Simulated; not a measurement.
**ZrGe3O8: the cell at several levels of theory**

Cell and atoms of ZrGe3O8 built on the rutile host prototype are relaxed in turn with PBE, r2SCAN and PBEsol. This is a trial cell built on a prototype, not taken from a measured structure, and it needn't be the compound's ground state.

Program: an electronic-structure code. PAW datasets, plane waves, zero pressure. No spin polarisation. The prototype was imposed, so other structures may be more stable.

## (1) Starting point

This is the cell as the run starts from it, not yet at rest; its lengths are not the crystal's.

It is orthorhombic, Cmmm (No. 65); a = 6.642 Å, b = 6.642 Å, c = 6.323 Å in the conventional setting, 11.62 Å³ an atom. Near Ge stand 6 O at 2.03–2.04 Å; near Zr stand 6 O at 2.03–2.04 Å; near O stand 2 Ge at 2.03–2.04 Å and 1 Zr at 2.04 Å; near O stand 1 Zr at 2.03 Å and 2 Ge at 2.04 Å.

Coordinates:

```cif
data_structure
_symmetry_space_group_name_H-M 'Cmmm'
_symmetry_Int_Tables_number 65
_cell_length_a 6.6420
_cell_length_b 6.6420
_cell_length_c 6.3231
_cell_angle_alpha 90.000
_cell_angle_beta 90.000
_cell_angle_gamma 90.000
_cell_volume 278.95
loop_
_atom_site_label
_atom_site_type_symbol
_atom_site_symmetry_multiplicity
_atom_site_Wyckoff_symbol
_atom_site_fract_x
_atom_site_fract_y
_atom_site_fract_z
_atom_site_occupancy
Ge1 Ge 4 l 0.00000 0.50000 0.25000 1
Zr1 Zr 2 a 0.00000 0.00000 0.00000 1
O1 O 8 n 0.00000 0.19403 0.25000 1
O2 O 4 g 0.19403 0.50000 0.00000 1
Ge2 Ge 2 d 0.00000 0.00000 0.50000 1
O3 O 4 h 0.19403 0.50000 0.50000 1
```

## (2) Relaxation with PBE

input.yaml

```yaml
crystal:
  lattice:
    - [3.32099383, -3.32099383, 0.0]
    - [3.32099383, 3.32099383, 0.0]
    - [0.0, 0.0, 6.32314841]
  atoms:
    - { symbol: Ge, position: [0.5, 0.5, 0.25] }
    - { symbol: Zr, position: [0.0, 0.0, 0.0] }
    - { symbol: O, position: [0.1940277, 0.1940277, 0.25] }
    - { symbol: O, position: [0.8059723, 0.8059723, 0.25] }
    - { symbol: O, position: [0.6940277, 0.3059723, 0.0] }
    - { symbol: O, position: [0.3059723, 0.6940277, 0.0] }
    - { symbol: Ge, position: [0.5, 0.5, 0.75] }
    - { symbol: Ge, position: [0.0, 0.0, 0.5] }
    - { symbol: O, position: [0.1940277, 0.1940277, 0.75] }
    - { symbol: O, position: [0.8059723, 0.8059723, 0.75] }
    - { symbol: O, position: [0.6940277, 0.3059723, 0.5] }
    - { symbol: O, position: [0.3059723, 0.6940277, 0.5] }
kpoints:
  mp_grid: { grid: [6, 6, 4] }
hamiltonian:
  xc: pbe
scf:
  occupations: { method: fermi_dirac, width: 0.02 }
relax:
  f_tol: 0.005
  cell: {}
```

What it wrote:

```text
Engine: dft, x86_64-unknown-linux-gnu
Pseudopotentials: kind: paw
Pseudopotential: Ge, paw, valence charge 14, recommended cutoff 420 eV (normal), Ge.paw
Pseudopotential: Zr, paw, valence charge 12, recommended cutoff 420 eV (normal), Zr.paw
Pseudopotential: O, paw, valence charge 6, recommended cutoff 420 eV (normal), O.paw
Functional definition: PBE
  parameter kappa = 0.804
  parameter beta = 0.06672455060314922
  exchange = pbe_x(kappa = kappa, mu = beta*pi^2/3)
  correlation = pbe_c(beta = beta)
Crystal: 12 atoms, lattice volume = 139.476 Å³
Basis set: ecut = 420 eV, 2741 PW (Γ), exchange–correlation on 64×64×90 points (8 copies of the dense FFT grid, shifted against one another)
Bands: 63, of which v1, the nominal top of the filled ones, is band 51 counted from 1 (50 counted from 0)
Symmetry: 8 space group operations
Space group: Cmmm (ITA 65), of the structure as read, at distance tolerance 5.2e-5 Å
k-points: 39 of 144
Non-local potential: Ge, projectors of the file, l = 0: 2, l = 1: 2, l = 2: 3, l = 3: 1
Non-local potential: Zr, projectors of the file, l = 0: 3, l = 1: 2, l = 2: 2, l = 3: 2
Non-local potential: O, projectors of the file, l = 0: 2, l = 1: 2, l = 2: 1
PAW form: soft (Blöchl's): semilocal exchange-correlation on the pseudo side does not see the compensation charge
PAW one-centre angular grid: Ge, 590 points (default); XC on 64 Gauss nodes
PAW one-centre angular grid: Zr, 590 points (default); XC on 64 Gauss nodes
PAW one-centre angular grid: O, 110 points (default); XC on 64 Gauss nodes
Initial density: superposition of atomic densities (neutral atoms: chi_scale 0, normalization atom), corrected by the library's trained network
Initial wavefunctions: pseudopotential atomic-orbital guess
Functional: x = pbe(κ = 0.804, μ = 0.2195149727645171), c = pbe(β = 0.06672455060314922)
SCF iter   1: F=—  HF=-21610.541003 eV  |F-HF|=—  |Δ(HF+E_count)|=         —  Δρ=3.59e-3  dr2=1.03e-2  ethr=1.77e-3  ⟨swp⟩=6.1  Hψ=9697  notcnv=0  defer=14
preconditioner: auto → Resta (q_TF=auto, 2.590 Å⁻¹)  ε∞=3.7  [insulator: Δε(μ)=0.660 eV  Ē_g=19.258 eV  σ=0.020 eV  W_gap=1.00  n_scr=36 (ndim 8)  ℏωp=31.4 eV  f_vac=0.031  D(μ)=0.00/eV (n_scr^D=0)  ε∞_Penn≈3.7]
SCF iter   2: F=—  HF=-21610.540998 eV  |F-HF|=—  |Δ(HF+E_count)|=   4.28e-6  Δρ=1.95e-3  dr2=2.70e-3  ethr=1.01e-5  ⟨swp⟩=2.0  Hψ=5070  notcnv=0  defer=230
SCF iter   3: F=—  HF=-21610.541606 eV  |F-HF|=—  |Δ(HF+E_count)|=   6.07e-4  Δρ=9.07e-4  dr2=8.57e-4  ethr=2.65e-6  ⟨swp⟩=2.0  Hψ=3301  notcnv=0  defer=230
SCF iter   4: F=—  HF=-21610.541793 eV  |F-HF|=—  |Δ(HF+E_count)|=   1.88e-4  Δρ=2.33e-4  dr2=6.23e-5  ethr=8.40e-7  ⟨swp⟩=2.0  Hψ=4212  notcnv=0  defer=230
SCF iter   5: F=—  HF=-21610.541967 eV  |F-HF|=—  |Δ(HF+E_count)|=   1.73e-4  Δρ=1.19e-4  dr2=1.47e-5  ethr=6.10e-8  ⟨swp⟩=2.0  Hψ=3433  notcnv=0  defer=230
SCF iter   6: F=—  HF=-21610.541971 eV  |F-HF|=—  |Δ(HF+E_count)|=   3.89e-6  Δρ=4.54e-5  dr2=2.55e-6  ethr=1.44e-8  ⟨swp⟩=2.0  Hψ=3083  notcnv=0  defer=230
SCF iter   7: F=—  HF=-21610.541971 eV  |F-HF|=—  |Δ(HF+E_count)|=   3.26e-7  Δρ=1.14e-5  dr2=1.79e-7  ethr=2.50e-9  ⟨swp⟩=2.0  Hψ=3367  notcnv=0  defer=230
SCF iter   8: F=-21610.541971 eV  HF=-21610.541971 eV  |F-HF|=1.50e-8  |Δ(HF+E_count)|=   2.06e-7  Δρ=3.29e-6  dr2=1.70e-8  ethr=9.80e-11  ⟨swp⟩=4.0  Hψ=7606  notcnv=0
SCF 1 converged in 8 iterations: F = -21610.541971 eV  dr2 = 1.70e-8
relax step   1: F+E_penalty+E_count = -21610.54197109 eV  Δ(F+E_penalty+E_count) = +0.000e0 eV  max|allowed force component| = 2.948e0 eV/Å  Δτ_max = 0.0000 Å  P = -12.091 GPa  Ω = 139.476 Å³  (8 SCF iters, dr2 threshold 1.00e-7 eV, accepted)
Crystal: 12 atoms, lattice volume = 132.906 Å³
Basis set: ecut = 420 eV, 2581 PW (Γ), exchange–correlation on 64×64×90 points (8 copies of the dense FFT grid, shifted against one another)
Initial density: handed on by an earlier stage of this run
Initial wavefunctions: those handed on with the density
iter 1 solved again at ethr=3.12e-4 eV; its pass at ethr=3.10e-3 eV (dr2=3.18e-1 eV) is discarded
SCF iter   1: F=—  HF=-21611.859006 eV  |F-HF|=—  |Δ(HF+E_count)|=         —  Δρ=1.96e-2  dr2=3.18e-1  ethr=3.12e-4  ⟨swp⟩=2.9  Hψ=12119  notcnv=0
preconditioner: auto → Resta (q_TF=auto, 2.611 Å⁻¹)  ε∞=3.7  [insulator: Δε(μ)=1.157 eV  Ē_g=19.745 eV  σ=0.020 eV  W_gap=1.00  n_scr=36 (ndim 8)  ℏωp=32.2 eV  f_vac=0.022  D(μ)=0.00/eV (n_scr^D=0)  ε∞_Penn≈3.7]
SCF iter   2: F=—  HF=-21611.790053 eV  |F-HF|=—  |Δ(HF+E_count)|=   6.90e-2  Δρ=7.25e-3  dr2=2.19e-2  ethr=3.12e-4  ⟨swp⟩=2.7  Hψ=3981  notcnv=0  defer=114
SCF iter   3: F=—  HF=-21611.791006 eV  |F-HF|=—  |Δ(HF+E_count)|=   9.53e-4  Δρ=3.59e-3  dr2=5.96e-3  ethr=2.15e-5  ⟨swp⟩=2.5  Hψ=4003  notcnv=0  defer=234
SCF iter   4: F=—  HF=-21611.792432 eV  |F-HF|=—  |Δ(HF+E_count)|=   1.43e-3  Δρ=9.63e-4  dr2=9.52e-4  ethr=5.85e-6  ⟨swp⟩=2.0  Hψ=4090  notcnv=0  defer=234
SCF iter   5: F=—  HF=-21611.792795 eV  |F-HF|=—  |Δ(HF+E_count)|=   3.62e-4  Δρ=3.00e-4  dr2=1.16e-4  ethr=9.33e-7  ⟨swp⟩=2.1  Hψ=3788  notcnv=0  defer=234
SCF iter   6: F=—  HF=-21611.792817 eV  |F-HF|=—  |Δ(HF+E_count)|=   2.26e-5  Δρ=1.24e-4  dr2=1.75e-5  ethr=1.14e-7  ⟨swp⟩=2.0  Hψ=3868  notcnv=0  defer=234
SCF iter   7: F=—  HF=-21611.792819 eV  |F-HF|=—  |Δ(HF+E_count)|=   1.64e-6  Δρ=3.76e-5  dr2=1.71e-6  ethr=1.72e-8  ⟨swp⟩=2.0  Hψ=4056  notcnv=0  defer=234
SCF iter   8: F=-21611.792820 eV  HF=-21611.792821 eV  |F-HF|=1.97e-7  |Δ(HF+E_count)|=   1.71e-6  Δρ=1.95e-5  dr2=4.45e-7  ethr=1.18e-9  ⟨swp⟩=4.0  Hψ=7490  notcnv=0
SCF 2 converged in 8 iterations: F = -21611.792820 eV  dr2 = 4.45e-7
relax step   2: F+E_penalty+E_count = -21611.79282033 eV  Δ(F+E_penalty+E_count) = -1.251e0 eV  max|allowed force component| = 7.131e-1 eV/Å  Δτ_max = 0.0941 Å  P = -8.096 GPa  Ω = 132.906 Å³  energy of the carried Pulay correction = +2.992e-2 eV  (8 SCF iters, dr2 threshold 1.20e-6 eV, accepted)
Crystal: 12 atoms, lattice volume = 126.264 Å³
Basis set: ecut = 420 eV, 2469 PW (Γ), exchange–correlation on 64×64×90 points (8 copies of the dense FFT grid, shifted against one another)
iter 1 solved again at ethr=1.46e-4 eV; its pass at ethr=3.10e-3 eV (dr2=1.49e-1 eV) is discarded
SCF iter   1: F=—  HF=-21612.068582 eV  |F-HF|=—  |Δ(HF+E_count)|=         —  Δρ=1.30e-2  dr2=1.48e-1  ethr=1.46e-4  ⟨swp⟩=2.6  Hψ=11133  notcnv=0
preconditioner: auto → Resta (q_TF=auto, 2.633 Å⁻¹)  ε∞=3.7  [insulator: Δε(μ)=1.714 eV  Ē_g=20.100 eV  σ=0.020 eV  W_gap=1.00  n_scr=36 (ndim 8)  ℏωp=33.0 eV  f_vac=0.011  D(μ)=0.00/eV (n_scr^D=0)  ε∞_Penn≈3.7]
SCF iter   2: F=—  HF=-21612.031790 eV  |F-HF|=—  |Δ(HF+E_count)|=   3.68e-2  Δρ=4.12e-3  dr2=1.32e-2  ethr=1.45e-4  ⟨swp⟩=2.3  Hψ=4043  notcnv=0
SCF iter   3: F=—  HF=-21612.030993 eV  |F-HF|=—  |Δ(HF+E_count)|=   7.96e-4  Δρ=2.16e-3  dr2=4.06e-3  ethr=1.30e-5  ⟨swp⟩=2.7  Hψ=4529  notcnv=0
SCF iter   4: F=—  HF=-21612.031282 eV  |F-HF|=—  |Δ(HF+E_count)|=   2.88e-4  Δρ=8.49e-4  dr2=8.15e-4  ethr=3.98e-6  ⟨swp⟩=2.0  Hψ=4197  notcnv=0
SCF iter   5: F=—  HF=-21612.031433 eV  |F-HF|=—  |Δ(HF+E_count)|=   1.52e-4  Δρ=2.40e-4  dr2=5.65e-5  ethr=7.99e-7  ⟨swp⟩=2.0  Hψ=4081  notcnv=0
SCF iter   6: F=—  HF=-21612.031468 eV  |F-HF|=—  |Δ(HF+E_count)|=   3.53e-5  Δρ=1.04e-4  dr2=1.01e-5  ethr=5.54e-8  ⟨swp⟩=2.0  Hψ=4272  notcnv=0
SCF iter   7: F=-21612.031471 eV  HF=-21612.031470 eV  |F-HF|=9.75e-7  |Δ(HF+E_count)|=   1.98e-6  Δρ=3.10e-5  dr2=9.36e-7  ethr=1.18e-9  ⟨swp⟩=3.0  Hψ=9961  notcnv=0
SCF 3 converged in 7 iterations: F = -21612.031471 eV  dr2 = 9.36e-7
relax step   3: F+E_penalty+E_count = -21612.03147141 eV  Δ(F+E_penalty+E_count) = -2.387e-1 eV  max|allowed force component| = 3.135e-1 eV/Å  Δτ_max = 0.0397 Å  P = +1.884 GPa  Ω = 126.264 Å³  energy of the carried Pulay correction = +6.168e-2 eV  (7 SCF iters, dr2 threshold 1.20e-6 eV, accepted)
[... 11 lines left out ...]
relax step   4: F+E_penalty+E_count = -21612.04106032 eV  Δ(F+E_penalty+E_count) = -9.589e-3 eV  max|allowed force component| = 9.352e-2 eV/Å  Δτ_max = 0.0086 Å  P = -0.098 GPa  Ω = 127.552 Å³  energy of the carried Pulay correction = +5.540e-2 eV  (6 SCF iters, dr2 threshold 1.20e-6 eV, accepted)
[... 10 lines left out ...]
relax step   5: F+E_penalty+E_count = -21612.04216972 eV  Δ(F+E_penalty+E_count) = -1.109e-3 eV  max|allowed force component| = 2.669e-2 eV/Å  Δτ_max = 0.0054 Å  P = +0.047 GPa  Ω = 127.563 Å³  energy of the carried Pulay correction = +5.535e-2 eV  (5 SCF iters, dr2 threshold 5.47e-7 eV, accepted)
[... 9 lines left out ...]
relax step   6: F+E_penalty+E_count = -21612.04200693 eV  Δ(F+E_penalty+E_count) = +1.628e-4 eV  max|allowed force component| = 3.825e-3 eV/Å  Δτ_max = 0.0010 Å  P = -0.002 GPa  Ω = 127.613 Å³  energy of the carried Pulay correction = +5.510e-2 eV  (5 SCF iters, dr2 threshold 4.45e-8 eV, accepted)
[... 11 lines left out ...]
relax step   7: F+E_penalty+E_count = -21612.00946502 eV  Δ(F+E_penalty+E_count) = +3.254e-2 eV  max|allowed force component| = 2.819e-3 eV/Å  Δτ_max = 0.0000 Å  P = -0.493 GPa  Ω = 127.613 Å³  stress off target by 6.07e-1 GPa  SCF on the basis re-selected at this cell (its energy is not comparable with the rows above)  (7 SCF iters)
[... 11 lines left out ...]
relax step   8: F+E_penalty+E_count = -21612.01143477 eV  Δ(F+E_penalty+E_count) = -1.970e-3 eV  max|allowed force component| = 7.738e-3 eV/Å  Δτ_max = 0.0011 Å  P = +0.022 GPa  Ω = 127.297 Å³  energy of the carried Pulay correction = +1.500e-3 eV  (5 SCF iters, dr2 threshold 9.20e-7 eV, accepted)
[... 9 lines left out ...]
relax step   9: F+E_penalty+E_count = -21612.01139304 eV  Δ(F+E_penalty+E_count) = +4.172e-5 eV  max|allowed force component| = 1.975e-3 eV/Å  Δτ_max = 0.0004 Å  P = +0.002 GPa  Ω = 127.308 Å³  energy of the carried Pulay correction = +1.451e-3 eV  (5 SCF iters, dr2 threshold 3.74e-9 eV, accepted)
iter 1 solved again at ethr=2.59e-9 eV; its pass at ethr=3.10e-3 eV (dr2=2.65e-6 eV) is discarded
SCF iter   1: F=—  HF=-21612.009478 eV  |F-HF|=—  |Δ(HF+E_count)|=         —  Δρ=2.56e-5  dr2=1.24e-7  ethr=2.59e-9  ⟨swp⟩=4.0  Hψ=17942  notcnv=0
SCF iter   2: F=—  HF=-21612.009726 eV  |F-HF|=—  |Δ(HF+E_count)|=   2.48e-4  Δρ=1.27e-5  dr2=3.87e-8  ethr=1.21e-10  ⟨swp⟩=2.0  Hψ=4329  notcnv=0
SCF iter   3: F=—  HF=-21612.009726 eV  |F-HF|=—  |Δ(HF+E_count)|=   5.30e-8  Δρ=5.07e-6  dr2=4.53e-9  ethr=3.80e-11  ⟨swp⟩=2.3  Hψ=3263  notcnv=0
SCF iter   4: F=—  HF=-21612.009726 eV  |F-HF|=—  |Δ(HF+E_count)|=   1.04e-8  Δρ=5.99e-7  dr2=3.22e-10  ethr=4.44e-12  ⟨swp⟩=2.0  Hψ=3705  notcnv=0
SCF iter   5: F=-21612.009726 eV  HF=-21612.009726 eV  |F-HF|=0.00e0  |Δ(HF+E_count)|=  4.37e-11  Δρ=2.00e-7  dr2=3.67e-11  ethr=1.00e-12  ⟨swp⟩=5.5  Hψ=8388  notcnv=0
SCF 10 converged in 5 iterations: F = -21612.009726 eV  dr2 = 3.67e-11
relax step  10: F+E_penalty+E_count = -21612.00972628 eV  Δ(F+E_penalty+E_count) = +1.667e-3 eV  max|allowed force component| = 1.965e-3 eV/Å  Δτ_max = 0.0000 Å  P = -0.011 GPa  Ω = 127.308 Å³  stress off target by 1.45e-2 GPa  SCF on the basis re-selected at this cell (its energy is not comparable with the rows above)  (5 SCF iters)
basis re-selected at this cell: Δ(F+E_penalty+E_count) = +1.667e-3 eV, ΔP = -0.013 GPa vs the last step (what re-selecting the basis moved, of the pressure what is left beyond the Pulay correction that the steps carried, after the strain that the cell walked since its last selection, with what the two solves' SCF thresholds leave and, on support functions, any second-order correction that the steps lacked; it is no measure of the basis error at this ecutwfc). This SCF's stress stands 1.45e-2 GPa from its target on what of the cell is left free (relax.cell.stress_tol is 5.00e-2 GPa) and its largest allowed force component is 1.97e-3 eV/Å (relax.f_tol is 5.00e-3 eV/Å): within both
SCF converged after 5 iterations
Free energy (F): -21612.009726 eV
Harris-Foulkes:  -21612.009726 eV  (|F-HF|=0.00e0)
Internal energy: -21612.009726 eV  (E = F + TS)
E sigma→0 (E₀):  -21612.009726 eV
Fermi energy:    10.195752 eV
--- Per-component energies (eV) ---
  E_band       = -472.952029
  E_kinetic    = 2077.997977
  E_local      = -10018.609648  (includes V_loc(G=0)·N_el)
  E_nonlocal   = 1735.031273
  E_hartree    = 4104.691643
  E_xc         = -976.364922
  E_vxc        = -1136.549074  (∫ρ·V_xc dr)
  E_paw        = -10299.968377  (= ΣΔE_a)
  E_vpaw       = -1340.227012  (= ΣTr[D̂ρ^β])
  E_aug_tail   = 0.021251  (compensation charges beyond the density's cutoff)
  E_ewald      = -8234.808924
  E_smearing   = -0.000000  (= −TS)
  E_closure    = -0.000000  (closes the sum)
  Σ components = -21612.009726   (vs F -21612.009726, Δ=0.00e0)
--- Forces (eV/Å), atoms counted from 1 ---
  atom   1  Ge     0.00000000     0.00000000     0.00196521
  atom   2  Zr     0.00000000     0.00000000     0.00000000
  atom   3  O     -0.00015458     0.00000000     0.00009604
  atom   4  O      0.00015458     0.00000000     0.00009604
  atom   5  O      0.00000000     0.00158928     0.00000000
  atom   6  O      0.00000000    -0.00158928     0.00000000
  atom   7  Ge     0.00000000     0.00000000    -0.00196521
  atom   8  Ge     0.00000000     0.00000000     0.00000000
  atom   9  O     -0.00015458     0.00000000    -0.00009604
  atom  10  O      0.00015458     0.00000000    -0.00009604
  atom  11  O      0.00000000    -0.00186654     0.00000000
  atom  12  O      0.00000000     0.00186654     0.00000000
  max |Σ_I F_I| component: 0.00e0 eV/Å
--- Stress (GPa, compression-positive) ---
       -0.008269       0.000000       0.000000
        0.000000      -0.008959       0.000000
        0.000000       0.000000      -0.014548
  P = ⅓ Tr σ = -0.0106 GPa (-0.106 kbar)
--- Band table (eV; the first three rows and the last of 39) ---
  k-point 0: bands = ["-38.5432", "-17.0521", "-16.8186", "-16.7085", "-15.0540", "-15.0249", "-14.9728", "-14.9168", "-14.8747", "-14.8452", "-14.8096", "-14.7945", "-14.7898", "-14.7828", "-14.7448", "-14.7404", "-14.7355", "-14.7026", "-14.7000", "-10.4109", "-8.7134", "-8.0008", "-7.9565", "-7.8365", "-7.7665", "-7.4552", "-6.8106", "-0.3426", "0.7217", "3.5097", "4.0094", "4.2126", "4.3617", "4.8762", "4.9819", "5.0868", "5.0913", "5.7847", "5.8013", "5.8519", "6.5599", "7.0822", "7.2448", "7.2797", "7.5412", "7.8555", "8.0366", "8.0583", "8.6480", "8.8336", "9.3897", "11.0016", "12.3685", "14.4342", "14.4396", "14.7153", "15.5308", "16.2472", "17.3929", "18.2628", "18.3298", "19.2576", "19.3601"]
  k-point 1: bands = ["-38.5432", "-17.0682", "-16.8222", "-16.7086", "-15.0315", "-15.0157", "-14.9495", "-14.9094", "-14.8821", "-14.8460", "-14.8187", "-14.8014", "-14.7898", "-14.7777", "-14.7442", "-14.7411", "-14.7307", "-14.7199", "-14.7046", "-10.2333", "-9.0548", "-8.2639", "-8.0381", "-7.6834", "-7.5133", "-7.2550", "-6.9110", "-0.4884", "1.0299", "3.5078", "4.1895", "4.5153", "4.5845", "4.6630", "4.8055", "4.9435", "5.0505", "5.2384", "5.5390", "6.3997", "6.4347", "6.8067", "6.9640", "7.2824", "7.4631", "8.0644", "8.0841", "8.1352", "8.6280", "8.7207", "9.2739", "11.7445", "12.6412", "14.3919", "14.4289", "14.6667", "16.1025", "16.3194", "17.3274", "17.4399", "18.7960", "19.2308", "19.3523"]
  k-point 2: bands = ["-38.5431", "-17.0840", "-16.8258", "-16.7088", "-15.0065", "-15.0047", "-14.9149", "-14.9060", "-14.8809", "-14.8701", "-14.8402", "-14.7919", "-14.7897", "-14.7603", "-14.7513", "-14.7429", "-14.7424", "-14.7228", "-14.7125", "-9.8737", "-9.5487", "-8.4092", "-8.0405", "-7.5716", "-7.3521", "-7.1203", "-7.0399", "-0.5889", "1.3203", "3.8488", "3.8608", "4.3806", "4.5384", "4.7239", "4.8686", "5.0317", "5.2166", "5.4982", "5.5430", "5.7466", "5.8872", "6.6187", "6.8631", "7.3435", "7.4350", "8.1052", "8.3515", "8.5389", "8.5768", "8.5773", "9.0492", "12.5642", "12.8519", "14.3515", "14.4179", "14.4240", "16.1184", "17.0667", "17.1682", "17.8017", "18.2670", "18.6704", "18.8906"]
  k-point 38: bands = ["-38.5424", "-17.0778", "-16.8395", "-16.7296", "-15.0077", "-14.9698", "-14.9204", "-14.9172", "-14.9075", "-14.8702", "-14.8398", "-14.7979", "-14.7862", "-14.7614", "-14.7513", "-14.7426", "-14.7413", "-14.7232", "-14.7123", "-9.2977", "-8.8241", "-8.5423", "-8.3653", "-8.0842", "-7.7287", "-7.4601", "-7.1230", "0.8063", "0.9234", "2.0832", "3.9184", "3.9236", "4.3944", "4.7277", "4.8173", "4.8224", "5.4978", "5.5549", "5.5627", "6.7261", "6.9527", "7.2747", "7.7274", "7.8626", "7.9384", "7.9809", "8.0880", "8.0923", "8.2906", "8.4682", "8.5315", "12.8048", "13.7431", "13.8802", "14.1381", "14.2050", "14.5922", "17.4408", "18.0137", "18.3070", "18.8909", "19.3580", "19.6209"]
--- Relaxed structure (8 steps of the walk, 8 accepted, 2 SCFs on fresh bases) ---
  F+E_penalty+E_count = -21612.00972628 eV   max|allowed force component| = 1.965e-3 eV/Å   (the final SCF, on the basis selected at the relaxed cell)
  cell:  # Å, volume = 127.3082 Å³
    - [3.212932269145464, -3.284525406852586, 0.0]
    - [3.212932269145464, 3.284525406852586, 0.0]
    - [0.0, 0.0, 6.0318716615857735]
  atoms:
    - { symbol: Ge, position: [0.5, 0.5, 0.2579611783710324] }
    - { symbol: Zr, position: [-4.505954994449947e-20, 5.643496085501655e-19, -1.8182493580596456e-19] }
    - { symbol: O, position: [0.2004441055071944, 0.2004441055071944, 0.2678394172608027] }
    - { symbol: O, position: [0.7995558944928055, 0.7995558944928055, 0.2678394172608027] }
    - { symbol: O, position: [0.6806619148809828, 0.3193380851190172, -1.8182493580596456e-19] }
    - { symbol: O, position: [0.3193380851190172, 0.6806619148809828, -1.8182493580596456e-19] }
    - { symbol: Ge, position: [0.5, 0.5, 0.7420388216289674] }
    - { symbol: Ge, position: [-4.505954994449947e-20, 5.643496085501655e-19, 0.49999999999999994] }
    - { symbol: O, position: [0.2004441055071944, 0.2004441055071944, 0.7321605827391972] }
    - { symbol: O, position: [0.7995558944928055, 0.7995558944928055, 0.7321605827391972] }
    - { symbol: O, position: [0.6945986285366765, 0.30540137146332347, 0.49999999999999994] }
    - { symbol: O, position: [0.30540137146332347, 0.6945986285366765, 0.49999999999999994] }
```

It took 21 s on 1 × NVIDIA H100 80GB HBM3 with 2 threads of AMD EPYC 7R13 (Zen 3), shared host; peak host memory 1.2 GiB.

Step by step:

```
step  energy change (meV/atom)  largest force (eV/Å)  pressure (GPa)  volume (Å³/atom)
   1                       0.0                2.9476          -12.09            11.623
   2                    -104.2                0.7131           -8.10            11.076
   3                    -124.1                0.3135            1.88            10.522
   4                    -124.9                0.0935           -0.10            10.629
   5                    -125.0                0.0267            0.05            10.630
   6                    -125.0                0.0038            0.00            10.634
   7                    -122.3                0.0028           -0.49            10.634
   8                    -122.5                0.0077            0.02            10.608
   9                    -122.5                0.0020            0.00            10.609
  10                    -122.3                0.0020           -0.01            10.609
```

Steps 7, 10 solve the same cell on a plane-wave basis chosen anew, so the energy can jump there without a move.

The table lists every geometry solved, with passes on a fresh basis, whose energies don't compare exactly with the rows above.

```
                       before   after   change
                a (Å)   6.642   6.426  -3.25 %
                b (Å)   6.642   6.569  -1.10 %
                c (Å)   6.323   6.032  -4.61 %
     volume (Å³/atom)  11.623  10.609  -8.72 %
shortest distance (Å)   2.032   1.903  -6.38 %
          space group    Cmmm    Cmmm     same
```

(Part 1 of 3 ends here.)
